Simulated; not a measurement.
# Cu3Cl2: a trial structure relaxed

Where does Cu3Cl2 go from the start given, anti-A-type sesquioxide type (P-3m1, No. 164)?

Method: DFT PBE, scalar-relativistic, plane waves, PAW.

## Step 1: The structure to begin with

The structure is trigonal, space group P-3m1 (No. 164). Conventional cell: a = 4.029 Å, b = 4.029 Å, c = 6.269 Å, α = 90.00°, β = 90.00°, γ = 120.00°. Around Cu (site symmetry -3m) lie 6 Cl at 2.79 Å. Around Cu (site symmetry 3m) lie 4 Cl at 2.43 to 2.51 Å. Cl (site symmetry 3m) has 7 Cu at 2.43 to 2.79 Å as nearest neighbours.

Structure file:

```
Cu Cl
1.0
     4.02914    0.00000    0.00000
    -2.01457    3.48934    0.00000
     0.00000    0.00000    6.26868
Cu Cl
3 2
Direct
  0.00000 0.00000 0.00000
  0.33333 0.66667 0.64500
  0.66667 0.33333 0.35500
  0.33333 0.66667 0.24500
  0.66667 0.33333 0.75500
```

## Step 2: Quick check of gap, pressure and forces

File input.yaml:

```yaml
crystal:
  lattice:
    - [4.0291382949, 0.0, 0.0]
    - [-2.0145691474, 3.4893361187, 0.0]
    - [0.0, 0.0, 6.2686847075]
  atoms:
    - { symbol: Cu, position: [0.0, 0.0, 0.0], spin: 1.0 }
    - { symbol: Cu, position: [0.3333333333, 0.6666666667, 0.645], spin: 1.0 }
    - { symbol: Cu, position: [0.6666666667, 0.3333333333, 0.355], spin: 1.0 }
    - { symbol: Cl, position: [0.3333333333, 0.6666666667, 0.245] }
    - { symbol: Cl, position: [0.6666666667, 0.3333333333, 0.755] }
basis:
  ecutwfc: 420
kpoints:
  mp_grid: { grid: [6, 6, 4] }
hamiltonian:
  xc: pbe
scf:
  occupations: { method: gaussian, width: 0.1 }
  lower_state_search: "off"
output:
  forces: true
  stress: true
  eigenvalues: true
  populations: true
magnetization:
  spin_polarized: true
```

On the command line:

```sh
$ dft run input.yaml --threads 1 --pin off --max-ram 2560MiB --backend cpu --events-out ev --progress --plain --runs-dir out
```

Standard output, shortened:

```text
[...]
SCF converged after 18 iterations
Magnetization: -0.0000 μB (35.5000 up, 35.5000 down)
Absolute magnetization: 0.0000 μB (∫|ρ↑−ρ↓|, with the PAW one-centre terms)
Spin contamination: 0.0000 ħ² per cell (⟨S²⟩ above its minimum at these occupations)
Per-site moments (μB) at R_I (Å): [(-2.8518217061659235e-8, 1.1498385043442791), (1.1500073534649728e-7, 1.0008379807686103), (1.1500073522591685e-7, 1.0008379807686103), (5.5693241981629204e-8, 1.0008379807686103), (5.569324209937762e-8, 1.0008379807686103)]
Free energy (F): -22033.047151 eV
[...]
E sigma→0 (E₀):  -22033.043651 eV
Entropy (-TS):   -0.007001 eV (-1.400 meV/atom)
Fermi energy:    10.258392 eV
[...]
  atom   2  Cu    -0.00000000     0.00000000     0.04855469
  atom   3  Cu     0.00000000    -0.00000000    -0.04855469
  atom   4  Cl    -0.00000000     0.00000000    -0.01546788
  atom   5  Cl     0.00000000    -0.00000000     0.01546788
[...]
--- Stress (GPa, compression-positive) ---
        1.098658      -0.000000       0.000000
       -0.000000       1.098658      -0.000000
        0.000000      -0.000000       0.541053
  P = ⅓ Tr σ = 0.9128 GPa (9.128 kbar)
--- Band table (eV; the first three rows and the last of 48) ---
[...]
--- Löwdin populations: 5 sites ---
  site symbol       q [e]    m [muB]
     0     Cu     18.7340    -0.0000
     1     Cu     18.5292    -0.0000
     2     Cu     18.5292    -0.0000
     3     Cl      7.4126     0.0000
     4     Cl      7.4126     0.0000
  spilling = 0.005385 (of n_electrons = 71.000000)
```

Run time: 15 s. Hardware: 1 thread of Intel Xeon Platinum 8488C (Sapphire Rapids), shared host; peak memory 0.46 GiB.

By site:

```csv
atom,Löwdin electrons
Cu1,18.73
Cu2,18.53
Cu3,18.53
Cl4,7.41
Cl5,7.41
```

The Löwdin counts miss 0.38 of the 71 electrons, which the atomic orbitals do not span, so they are no charges.

Read-out: pressure 0.9 GPa, largest force 0.05 eV/Å, gap on this mesh none (metal). The gap decides the next run's mesh: 12×12×6 points.

(Part 1 of 3 ends here.)
